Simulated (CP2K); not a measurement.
# A workflow on C4H8Si (SMILES CC=C1C[SiH2]1), part 3 of 4

CP2K 2026.2.

### 4 The doublet cation: a geometry optimisation at GFN2-xTB (run 3)

calc.inp

```
&GLOBAL
   PROJECT calc
   RUN_TYPE GEO_OPT
   PRINT_LEVEL LOW
&END GLOBAL

&MOTION
   &GEO_OPT
      OPTIMIZER BFGS
      MAX_ITER 100
      MAX_FORCE 4.5E-04
      RMS_FORCE 3.0E-04
   &END GEO_OPT
   &PRINT
      &TRAJECTORY
         &EACH
            GEO_OPT 1
         &END EACH
      &END TRAJECTORY
      &FORCES ON
         &EACH
            GEO_OPT 1
         &END EACH
      &END FORCES
      &RESTART OFF
      &END RESTART
      &RESTART_HISTORY OFF
      &END RESTART_HISTORY
   &END PRINT
&END MOTION

&FORCE_EVAL
   METHOD QS
   &DFT
      CHARGE 1
      MULTIPLICITY 2
      UKS T
      &QS
         METHOD XTB
         EPS_DEFAULT 1.0E-10
         &XTB
            GFN_TYPE TBLITE
            &TBLITE
               METHOD GFN2
            &END TBLITE
            CHECK_ATOMIC_CHARGES F
         &END XTB
      &END QS
      ! cluster boundary conditions
      &POISSON
         PERIODIC NONE
         POISSON_SOLVER ANALYTIC
      &END POISSON
      &SCF
         SCF_GUESS ATOMIC
         EPS_SCF 1.0E-07
         MAX_SCF 150
         ADDED_MOS 4
         &DIAGONALIZATION
            ALGORITHM STANDARD
         &END DIAGONALIZATION
         &MIXING
            METHOD DIRECT_P_MIXING
            ALPHA 0.4
         &END MIXING
      &END SCF
      &PRINT
         &MOMENTS
            PERIODIC F
            REFERENCE COM
            MAX_MOMENT 1
         &END MOMENTS
         &MULLIKEN OFF
         &END MULLIKEN
         &HIRSHFELD OFF
         &END HIRSHFELD
      &END PRINT
   &END DFT
   &SUBSYS
      ! vacuum box
      &CELL
         ABC 15.7 12.5 13.8
         PERIODIC NONE
      &END CELL
      &COORD
         C      5.563026     6.421045     7.094746
         C      6.918002     6.453452     7.732174
         C      8.050338     6.341763     7.069865
         C      8.473171     6.162384     5.634077
         Si     9.892314     6.262160     6.892840
         H      5.027273     7.347834     7.301089
         H      5.649253     6.294047     6.018618
         H      4.974502     5.599235     7.503179
         H      6.923078     6.578043     8.809416
         H      8.260976     6.991073     4.969147
         H      8.206318     5.218133     5.174216
         H     10.587959     5.033813     7.237652
         H     10.671479     7.487202     6.953757
      &END COORD
      &TOPOLOGY
         &CENTER_COORDINATES
         &END CENTER_COORDINATES
      &END TOPOLOGY
   &END SUBSYS
&END FORCE_EVAL
```

Launch:

```console
OMP_NUM_THREADS=1 cp2k.psmp -i calc.inp -o calc.out
```

The log of the run:

```text
CP2K| version string:                                       CP2K version 2026.2
 CP2K| Input file name                                                  calc.inp

 GLOBAL| Basis set file name                                           BASIS_SET
 GLOBAL| Potential file name                                           POTENTIAL
 GLOBAL| Coordinate file name                                      __STD_INPUT__
 GLOBAL| Method name                                                        CP2K
 GLOBAL| Project name                                                       calc
 GLOBAL| Run type                                                        GEO_OPT
 GLOBAL| FFT library                                                       FFTW3
 GLOBAL| Diagonalization library                                       ScaLAPACK
 GLOBAL| Global print level                                                  LOW
 GLOBAL| Total number of message passing processes                             1
 GLOBAL| Number of threads for this process                                    1
 GLOBAL| CPU model name                                 Intel(R) Xeon(R) 6975P-C

 GENERATE|  Preliminary Number of Bonds generated:                             0
 GENERATE|  Achieved consistency in connectivity generation.

                  #####   #####        #     #   #     #       #
                 #     # #     #      #    ##### #     #   # #####  ####
                 #     # #           #       #   ###   #       #   #    #
                 #     #  #####     #        #   #  #  #   #   #   ######
                 #   # #       #   #         #   #   # #   #   #   #
                 #    #  #     #  #          #   #  #  # # #   #    #   #
                  #### #  #####  #           #   ###   ##  #   #     ###

                                   GFN2-xTB
                                 Version 0.0

 TOTAL NUMBERS AND MAXIMUM NUMBERS

  Total number of            - Atomic kinds:                                   3
                             - Atoms:                                         13
                             - Shell sets:                                    19
                             - Shells:                                        19
                             - Primitive Cartesian functions:                 67
                             - Cartesian basis functions:                     34
                             - Spherical basis functions:                     33

  Maximum angular momentum of the orbital basis functions:                     2

 SCF PARAMETERS         Density guess:                                    ATOMIC
                        --------------------------------------------------------
                        max_scf:                                             150
                        max_scf_history:                                       0
                        max_diis:                                              4
                        --------------------------------------------------------
                        eps_scf:                                        1.00E-07
                        eps_scf_history:                                0.00E+00
                        eps_diis:                                       1.00E-01
                        eps_eigval:                                     1.00E-05
                        --------------------------------------------------------
                        level_shift [a.u.]:                             0.000000
                        added MOs                                        19    4
                        --------------------------------------------------------
                        Mixing method:                           DIRECT_P_MIXING
                        --------------------------------------------------------
                        Smear method:                                FERMI_DIRAC
                        Electronic temperature [K]:                        300.0
                        Electronic temperature [a.u.]:                  9.50E-04
                        Accuracy threshold:                             1.00E-06
                        --------------------------------------------------------
                        No outer SCF

 BFGS| Use rational function optimization for step estimation:                NO
 BFGS| Use model Hessian for initial guess:                                  YES
 BFGS| Restart Hessian:                                                       NO
 BFGS| Trust radius:                                                       0.472

 *******************************************************************************
 ***                     STARTING GEOMETRY OPTIMIZATION                      ***
 ***                                   BFGS                                  ***
 *******************************************************************************

 Extrapolation method: initial_guess

 Spin 1

 Number of electrons:                                                         14
 Number of occupied orbitals:                                                 14
 Number of molecular orbitals:                                                33

 Spin 2

 Number of electrons:                                                         13
 Number of occupied orbitals:                                                 13
 Number of molecular orbitals:                                                17

 Number of orbital functions:                                                 33
 Number of independent orbital functions:                                     33

 SCF WAVEFUNCTION OPTIMIZATION

[... 41 lines left out ...]
  Self-consistent dispersion energy:                           -0.00626408700384
[... 12 lines left out ...]
 TB_DIPOLE| Derivative [a.u.]       0.00000000       0.00000000       0.00000000
[... 62 lines left out ...]
  Fermi energy:                                                -0.55181199527525
[... 26 lines left out ...]
 OPT| Maximum step size is converged                                          NO
[... 59 lines left out ...]
  Repulsive potential energy:                                   0.23805027214478
[... 12 lines left out ...]
 TB_DIPOLE| Moment [a.u.]           0.90104268      -0.04226872      -0.11491541
[... 30 lines left out ...]
 OPT| Convergence limit for RMS gradient                            0.0003000000
[... 54 lines left out ...]
  Fermi energy:                                                -0.53878694739151
[... 26 lines left out ...]
 OPT| Maximum step size is converged                                          NO
[... 59 lines left out ...]
  Repulsive potential energy:                                   0.23975793644529
[... 12 lines left out ...]
 TB_DIPOLE| Moment [a.u.]           0.95653920      -0.04110733      -0.08904230
[... 30 lines left out ...]
 OPT| Convergence limit for RMS gradient                            0.0003000000
[... 54 lines left out ...]
  Fermi energy:                                                -0.53408431996049
[... 26 lines left out ...]
 OPT| Maximum step size is converged                                          NO
[... 59 lines left out ...]
  Repulsive potential energy:                                   0.23848454633010
[... 12 lines left out ...]
 TB_DIPOLE| Moment [a.u.]           0.99823874      -0.04073558      -0.07410889
[... 30 lines left out ...]
 OPT| Convergence limit for RMS gradient                            0.0003000000
[... 54 lines left out ...]
  Fermi energy:                                                -0.53110462440222
[... 26 lines left out ...]
 OPT| Maximum step size is converged                                          NO
[... 58 lines left out ...]
  Repulsive potential energy:                                   0.23994861736618
[... 12 lines left out ...]
 TB_DIPOLE| Moment [a.u.]           0.98413536      -0.03894312      -0.06273765
[... 30 lines left out ...]
 OPT| Convergence limit for RMS gradient                            0.0003000000
[... 53 lines left out ...]
  Fermi energy:                                                -0.53125746846568
[... 26 lines left out ...]
 OPT| Maximum step size is converged                                          NO
[... 58 lines left out ...]
  Repulsive potential energy:                                   0.24079857229370
[... 12 lines left out ...]
 TB_DIPOLE| Moment [a.u.]           0.96771355      -0.03604068      -0.04249417
[... 30 lines left out ...]
 OPT| Convergence limit for RMS gradient                            0.0003000000
[... 52 lines left out ...]
  Fermi energy:                                                -0.53133892073926
[... 26 lines left out ...]
 OPT| Maximum step size is converged                                          NO
[... 57 lines left out ...]
  Repulsive potential energy:                                   0.24006989030643
[... 12 lines left out ...]
 TB_DIPOLE| Moment [a.u.]           0.97403555      -0.03495044      -0.03246612
[... 30 lines left out ...]
 OPT| Convergence limit for RMS gradient                            0.0003000000
[... 52 lines left out ...]
  Fermi energy:                                                -0.53176778493413
[... 26 lines left out ...]
 OPT| Maximum step size is converged                                          NO
[... 57 lines left out ...]
  Repulsive potential energy:                                   0.23972616739974
[... 12 lines left out ...]
 TB_DIPOLE| Moment [a.u.]           0.97671936      -0.03471478      -0.03093158
[... 30 lines left out ...]
 OPT| Convergence limit for RMS gradient                            0.0003000000
[... 52 lines left out ...]
  Fermi energy:                                                -0.53222534927411
[... 26 lines left out ...]
 OPT| Maximum step size is converged                                          NO
[... 56 lines left out ...]
  Repulsive potential energy:                                   0.23997309155994
[... 12 lines left out ...]
 TB_DIPOLE| Moment [a.u.]           0.97595417      -0.03432624      -0.02856579
[... 30 lines left out ...]
 OPT| Convergence limit for RMS gradient                            0.0003000000
[... 52 lines left out ...]
  Fermi energy:                                                -0.53222047407653
[... 1 line left out ...]
  Total energy:                                               -13.84119396619165
  Total energy (extrapolated to T->0):                        -13.84118375356509

 TB_DIPOLE| Dipole type                                             non-periodic
 TB_DIPOLE| Ref. Point [Bohr]      15.46701737      11.90184928      12.91742025
 TB_DIPOLE| Moment [a.u.]           0.97590732      -0.03423491      -0.02790159
 TB_DIPOLE| Moment [Debye]          2.48050874      -0.08701644      -0.07091877
 TB_DIPOLE| Derivative [a.u.]       0.00000000       0.00000000       0.00000000

 ENERGY| Total FORCE_EVAL ( QS ) energy [hartree]            -13.841193966191653

 OPT| **************************************************************************
 OPT| Step number                                                             17
 OPT| Optimization method                                                   BFGS
 OPT| Total energy [hartree]                                      -13.8411939662
 OPT| Effective energy change [hartree]                            -0.0000007006
 OPT| Predicted energy change [hartree]                            -0.0000005378
 OPT| Scaling factor                                                0.0000000000
 OPT| Step size                                                     0.0028877075
 OPT| Trust radius                                                  0.4724315332
 OPT| Decrease in energy                                                     YES
 OPT| Used time [s]                                                        0.054
 OPT|
 OPT| Maximum step size                                             0.0028877075
 OPT| Convergence limit for maximum step size                       0.0030000000
 OPT| Maximum step size is converged                                         YES
 OPT|
 OPT| RMS step size                                                 0.0013037912
 OPT| Convergence limit for RMS step size                           0.0015000000
 OPT| RMS step size is converged                                             YES
 OPT|
 OPT| Maximum gradient                                              0.0001509551
 OPT| Convergence limit for maximum gradient                        0.0004500000
 OPT| Maximum gradient is converged                                          YES
 OPT|
 OPT| RMS gradient                                                  0.0000451656
 OPT| Convergence limit for RMS gradient                            0.0003000000
 OPT| RMS gradient is converged                                              YES
 OPT| **************************************************************************
 OPT| Estimated peak process memory after this step [MiB]                    190

 *******************************************************************************
 ***                    GEOMETRY OPTIMIZATION COMPLETED                      ***
 *******************************************************************************

 write_final_structure: Optimization converged, writing XYZ file gladly:
  calc-FINAL-1_17.xyz

 write_final_structure: Optimization converged, writing CIF file gladly:
  calc-FINAL-1_17.cif

 write_final_structure: Done!

                    Reevaluating energy at the minimum

 Extrapolation method: ASPC

 Spin 1

 Number of electrons:                                                         14
 Number of occupied orbitals:                                                 14
 Number of molecular orbitals:                                                33

 Spin 2

 Number of electrons:                                                         13
 Number of occupied orbitals:                                                 14
 Number of molecular orbitals:                                                17

 Number of orbital functions:                                                 33
 Number of independent orbital functions:                                     33

 SCF WAVEFUNCTION OPTIMIZATION

  Step     Update method      Time    Convergence         Total energy    Change
  ------------------------------------------------------------------------------
     1 TBLite/Diag 0.40E+00    0.0     0.00017136       -13.8411939662 -1.38E+01
     2 TBLite/Diag 0.40E+00    0.0     0.00000002       -13.8411939662  5.33E-15

  *** SCF run converged in     2 steps ***

  Core Hamiltonian energy:                                    -14.17188638399879
  Repulsive potential energy:                                   0.24010633857346
  Electrostatic energy:                                         0.10043547772213
  Self-consistent dispersion energy:                           -0.00614270844683
  Non-self consistent dispersion energy:                        0.00000922544976
  Correction for halogen bonding:                               0.00000000000000
  Electronic entropic energy:                                  -0.00002042524988
  Fermi energy:                                                -0.53222047279921

  Total energy:                                               -13.84119396619164
  Total energy (extrapolated to T->0):                        -13.84118375356670

 TB_DIPOLE| Dipole type                                             non-periodic
 TB_DIPOLE| Ref. Point [Bohr]      15.46701737      11.90184928      12.91742025
 TB_DIPOLE| Moment [a.u.]           0.97590735      -0.03423491      -0.02790160
 TB_DIPOLE| Moment [Debye]          2.48050882      -0.08701645      -0.07091878
 TB_DIPOLE| Derivative [a.u.]       0.00000000       0.00000000       0.00000000

 ENERGY| Total FORCE_EVAL ( QS ) energy [hartree]            -13.841193966191637

 MEMORY| Estimated peak process memory [MiB]                                 190

 -------------------------------------------------------------------------------
 -                                                                             -
 -                                T I M I N G                                  -
 -                                                                             -
 -------------------------------------------------------------------------------
 SUBROUTINE                       CALLS  ASD         SELF TIME        TOTAL TIME
                                MAXIMUM       AVERAGE  MAXIMUM  AVERAGE  MAXIMUM
 CP2K                                 1  1.0    0.003    0.003    1.309    1.309
 cp_geo_opt                           1  2.0    0.000    0.000    1.302    1.302
 geoopt_bfgs                          1  3.0    0.003    0.003    1.302    1.302
 cp_eval_at                          19  4.0    0.002    0.002    1.283    1.283
 qs_forces                           18  5.0    0.001    0.001    1.266    1.266
 qs_energies                         19  5.9    0.001    0.001    1.215    1.215
 scf_env_do_scf                      19  6.9    0.001    0.001    1.035    1.035
 scf_env_do_scf_inner_loop          273  8.0    0.109    0.109    1.034    1.034
 qs_scf_new_mos                     273  9.0    0.004    0.004    0.711    0.711
 cp_dbcsr_plus_fm_fm_t              620 10.9    0.005    0.005    0.380    0.380
 calculate_dm_sparse                584 10.0    0.003    0.003    0.361    0.361
 dbcsr_multiply_generic             780 12.0    0.018    0.018    0.323    0.323
 copy_dbcsr_to_fm                  1234 10.6    0.008    0.008    0.191    0.191
 rebuild_ks_matrix                  291  9.8    0.000    0.000    0.185    0.185
 build_tblite_ks_matrix             291 10.8    0.173    0.173    0.185    0.185
 -------------------------------------------------------------------------------

 -------------------------------------------------------------------------------
```

Wall time 2.2 s (1 thread of Intel Xeon 6975P-C (Granite Rapids), shared host); peak memory 0.19 GiB.

The path in brief:

```tsv
step	energy from the first frame kept (eV)	largest force (eV/Å)
1	0.0000	1.4880
2	-0.0797	0.5386
3	-0.0958	0.4026
4	-0.1076	0.2187
5	-0.1188	0.3440
6	-0.1288	0.4148
7	-0.1371	0.3297
8	-0.1439	0.1699
9	-0.1493	0.2648
10	-0.1528	0.2298
11	-0.1543	0.1188
12	-0.1549	0.0449
13	-0.1552	0.0447
14	-0.1554	0.0425
15	-0.1555	0.0308
16	-0.1555	0.0098
17	-0.1556	0.0079
18	-0.1556	0.0079
```

After the run. Bond lengths: C1–C2 1.497 Å, C2–C3 1.300 Å, C3–C4 1.430 Å, C4–Si5 1.954 Å, C1–H6 1.089 Å, C1–H7 1.086 Å, C1–H8 1.089 Å, C2–H9 1.082 Å, C4–H10 1.086 Å, C4–H11 1.086 Å, Si5–H12 1.449 Å, Si5–H13 1.449 Å. Some angles: C1–C2–C3 123.0°, C2–C3–C4 155.2°, C3–C4–Si5 71.8°, C1–C2–H9 115.3°, C3–C2–H9 121.7°, C2–C1–H6 108.9°, C2–C1–H7 111.8°, C2–C1–H8 108.9°, C3–C4–H10 117.3°, C3–C4–H11 117.3°. A long bond or contact: C3–Si5 2.028 Å.

(Continued in part 4 of 4.)
